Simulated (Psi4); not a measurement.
**GeH2Cl (SMILES [Cl][GeH2]): UB2PLYP/def2-TZVPP (density fitting for correlation)**

Aim: the vertical ionisation energy of GeH2Cl at UB2PLYP/def2-TZVPP (density fitting for correlation), from 2 runs. 

Program for the calculation: Psi4 1.11.

1 further run of the same task is left out (set aside as unsound or not needed).

## Step 1: The molecule

The species is GeH2Cl (4 atoms), meant as a doublet with charge 0. As SMILES, `[Cl][GeH2]`. Geometry: relaxed at PBE0-D4/def2-TZVP.

Bond lengths: Cl1–Ge2 2.156 Å, Ge2–H3 1.546 Å, Ge2–H4 1.546 Å. Angles: Cl1–Ge2–H3 106.8°, Cl1–Ge2–H4 106.8°, H3–Ge2–H4 112.3°.

## Step 2: A single-point energy at UB2PLYP/def2-TZVPP (density fitting for correlation)

Input file job.py:

```python
import psi4

psi4.set_memory(1600000000)
psi4.set_num_threads(1)
psi4.core.set_output_file('output.dat', False)

geom = psi4.geometry("""
0 2
Cl    -1.562900     0.305200     0.993500
Ge     0.106700    -0.451100    -0.141600
H      0.072700     0.259600    -1.514200
H      1.383400    -0.113700     0.662300
symmetry c1
""")

psi4.set_options({
    'basis': 'def2-TZVPP',
    'reference': 'uks',
    'puream': True,
    'e_convergence': 1e-09,
    'd_convergence': 1e-08,
    'scf_type': 'pk',
    'dft_radial_points': 99,
    'dft_spherical_points': 590,
    'num_frozen_docc': 14,
    'maxiter': 200,
})

E, wfn = psi4.energy('b2plyp', molecule=geom, return_wfn=True)
print(f'total energy {E:.8f} hartree = {E * 27.211386:.5f} eV')
for k, v in sorted(psi4.core.scalar_variables().items()):
    print(f'{k:45s} {v:18.10f}')
```

Launch:

```console
$ python job.py
```

output.dat:

```text
[...]
  Running in c1 symmetry.
[...]
  Nuclear repulsion =  161.647276263878894
[...]
  Multiplicity = 2
[...]
  Nalpha       = 26
  Nbeta        = 25
[...]
    Number of basis functions: 118
[...]
   @UKS iter   1: -2536.23566115906806   -2.14380e+00   2.52791e-02 DIIS/ADIIS
[...]
   @UKS iter  14: -2537.77012617791752   -2.27374e-12   5.05387e-09 DIIS
[...]
   @S^2 Observed:                7.531312775E-01
[...]
    Orbital Energies [Eh]
    ---------------------
    Alpha Occupied:
       1A   -401.495070     2A   -102.899153     3A    -50.795976
       4A    -45.137360     5A    -45.135731     6A    -45.134566
       7A     -9.905241     8A     -7.543914     9A     -7.540436
      10A     -7.539349    11A     -6.654859    12A     -4.747455
      13A     -4.744016    14A     -4.740567    15A     -1.424310
      16A     -1.422608    17A     -1.419759    18A     -1.418788
      19A     -1.417104    20A     -0.930994    21A     -0.634126
      22A     -0.444709    23A     -0.439974    24A     -0.400031
      25A     -0.371820    26A     -0.280542
    Alpha Virtual:
[...]
  @UKS Final Energy: -2537.77012617791752
   => Energetics <=
    Nuclear Repulsion Energy =            161.6472762638788936
    One-Electron Energy =               -3853.6416440028083343
    Two-Electron Energy =                1205.6435019346749868
    DFT Exchange-Correlation Energy =     -51.4192603736633131
    Empirical Dispersion Energy =           0.0000000000000000
    VV10 Nonlocal Energy =                  0.0000000000000000
    Total Energy =                      -2537.7701261779175184
[...]
 Multipole Moments:
 ------------------------------------------------------------------------------------
     Multipole            Electronic (a.u.)      Nuclear  (a.u.)        Total (a.u.)
 ------------------------------------------------------------------------------------
 L = 1.  Multiply by 2.5417464519 to convert [e a0] to [Debye]
 Dipole X            :          2.2184077           -1.6412928            0.5771149
 Dipole Y            :         -2.6466996            2.3769490           -0.2697505
 Dipole Z            :         -1.7895988            1.3958697           -0.3937291
 Magnitude           :                                                    0.7488989
[...]
```

Standard output:

```text
total energy -2537.91073826 hartree = -69060.06873 eV
B2PLYP DOUBLE-HYBRID CORRECTION ENERGY             -0.1406120814
B2PLYP TOTAL ENERGY                             -2537.9107382593
CURRENT ENERGY                                  -2537.9107382593
CURRENT REFERENCE ENERGY                        -2537.7701261779
DD SOLVATION ENERGY                                 0.0000000000
DFT FUNCTIONAL TOTAL ENERGY                     -2537.7701261779
DFT TOTAL ENERGY                                -2537.9107382593
DFT VV10 ENERGY                                     0.0000000000
DFT XC ENERGY                                     -51.4192603737
DOUBLE-HYBRID CORRECTION ENERGY                    -0.1406120814
GRID ELECTRONS ALPHA                               25.9999999326
GRID ELECTRONS BETA                                24.9999999395
GRID ELECTRONS TOTAL                               50.9999998721
NUCLEAR REPULSION ENERGY                          161.6472762639
ONE-ELECTRON ENERGY                             -3853.6416440028
PCM POLARIZATION ENERGY                             0.0000000000
PE ENERGY                                           0.0000000000
SCF ITERATION ENERGY                            -2537.7701261779
SCF ITERATIONS                                     14.0000000000
SCF TOTAL ENERGY                                -2537.7701261779
TWO-ELECTRON ENERGY                              1205.6435019347
XC GRID RADIAL POINTS                              99.0000000000
XC GRID SPHERICAL POINTS                          590.0000000000
XC GRID TOTAL POINTS                           219888.0000000000
```

Run time: 17 s. Hardware: 1 thread of Intel Xeon 6975P-C (Granite Rapids), shared host; peak memory 0.71 GiB.

## Step 3: The singlet cation at the same level

Input file job.py:

```python
import psi4

psi4.set_memory(1600000000)
psi4.set_num_threads(1)
psi4.core.set_output_file('clgeh2.out', False)

mol = psi4.geometry("""
1 1
Cl    -1.562900     0.305200     0.993500
Ge     0.106700    -0.451100    -0.141600
H      0.072700     0.259600    -1.514200
H      1.383400    -0.113700     0.662300
symmetry c1
no_reorient
no_com
""")

psi4.set_options({
    'basis': 'def2-TZVPP',
    'reference': 'rks',
    'puream': True,
    'e_convergence': 1e-09,
    'd_convergence': 1e-08,
    'scf_type': 'pk',
    'dft_radial_points': 99,
    'dft_spherical_points': 590,
    'num_frozen_docc': 14,
})

e = psi4.energy('b2plyp')
print('E =', round(e, 9))
```

Launch:

```console
$ python job.py
```

clgeh2.out:

```text
[...]
  Running in c1 symmetry.
[...]
  Nuclear repulsion =  161.647276263878894
[...]
  Multiplicity = 1
[...]
  Nalpha       = 25
  Nbeta        = 25
[...]
    Number of basis functions: 118
[...]
   @RKS iter   1: -2536.05054369524805   -1.95868e+00   2.46647e-02 ADIIS/DIIS
[...]
   @RKS iter  13: -2537.44388891798599   -4.54747e-13   1.92269e-09 DIIS
[...]
    Orbital Energies [Eh]
    ---------------------
    Doubly Occupied:
       1A   -401.796239     2A   -103.152183     3A    -51.095337
       4A    -45.437729     5A    -45.434626     6A    -45.433448
       7A    -10.155151     8A     -7.793790     9A     -7.790046
      10A     -7.788353    11A     -6.952119    12A     -5.047706
      13A     -5.039258    14A     -5.036035    15A     -1.723427
      16A     -1.722351    17A     -1.718825    18A     -1.711585
      19A     -1.711160    20A     -1.164808    21A     -0.875206
      22A     -0.684489    23A     -0.671306    24A     -0.619796
      25A     -0.600852
[...]
  @RKS Final Energy: -2537.44388891798599
   => Energetics <=
    Nuclear Repulsion Energy =            161.6472762638788936
    One-Electron Energy =               -3839.6166485036942504
    Two-Electron Energy =                1191.7942775940866795
    DFT Exchange-Correlation Energy =     -51.2687942722578924
    Empirical Dispersion Energy =           0.0000000000000000
    VV10 Nonlocal Energy =                  0.0000000000000000
    Total Energy =                      -2537.4438889179864418
[...]
 Multipole Moments:
 ------------------------------------------------------------------------------------
     Multipole            Electronic (a.u.)      Nuclear  (a.u.)        Total (a.u.)
 ------------------------------------------------------------------------------------
 L = 1.  Multiply by 2.5417464519 to convert [e a0] to [Debye]
 Dipole X            :         41.2095005          -41.0047893            0.2047113
 Dipole Y            :         16.2135467          -17.1982085           -0.9846618
 Dipole Z            :        -22.0360510           21.7439447           -0.2921063
 Magnitude           :                                                    1.0472782
[...]
```

The script printed:

```text
E = -2537.584323022
```

Run time: 12 s. Hardware: 1 thread of Intel Xeon 6975P-C (Granite Rapids), shared host; peak memory 0.72 GiB.

## Step 4: Outcome

Level: UB2PLYP/def2-TZVPP (density fitting for correlation), 14 core orbitals frozen.

| quantity | value |
| --- | --- |
| doublet GeH2Cl: total energy | -2537.91074 Eh |
| doublet GeH2Cl: HOMO energy (SCF part's orbitals) (highest over α and β) | -7.63 eV |
| doublet GeH2Cl: LUMO energy (SCF part's orbitals) (lowest over α and β) | -2.04 eV |
| doublet GeH2Cl: ⟨S²⟩ | 0.753 |
| singlet cation: total energy | -2537.58432 Eh |
| singlet cation: HOMO energy (SCF part's orbitals) | -16.35 eV |
| singlet cation: LUMO energy (SCF part's orbitals) | -10.05 eV |
| singlet cation: HOMO–LUMO gap (SCF part's orbitals) | 6.30 eV |
| vertical ionisation energy (to the singlet cation) | 8.882 eV |

What this shows: Removing an electron at fixed nuclei costs 8.88 eV (857 kJ/mol). Only the singlet of the ionised species was computed; a triplet could lie lower.
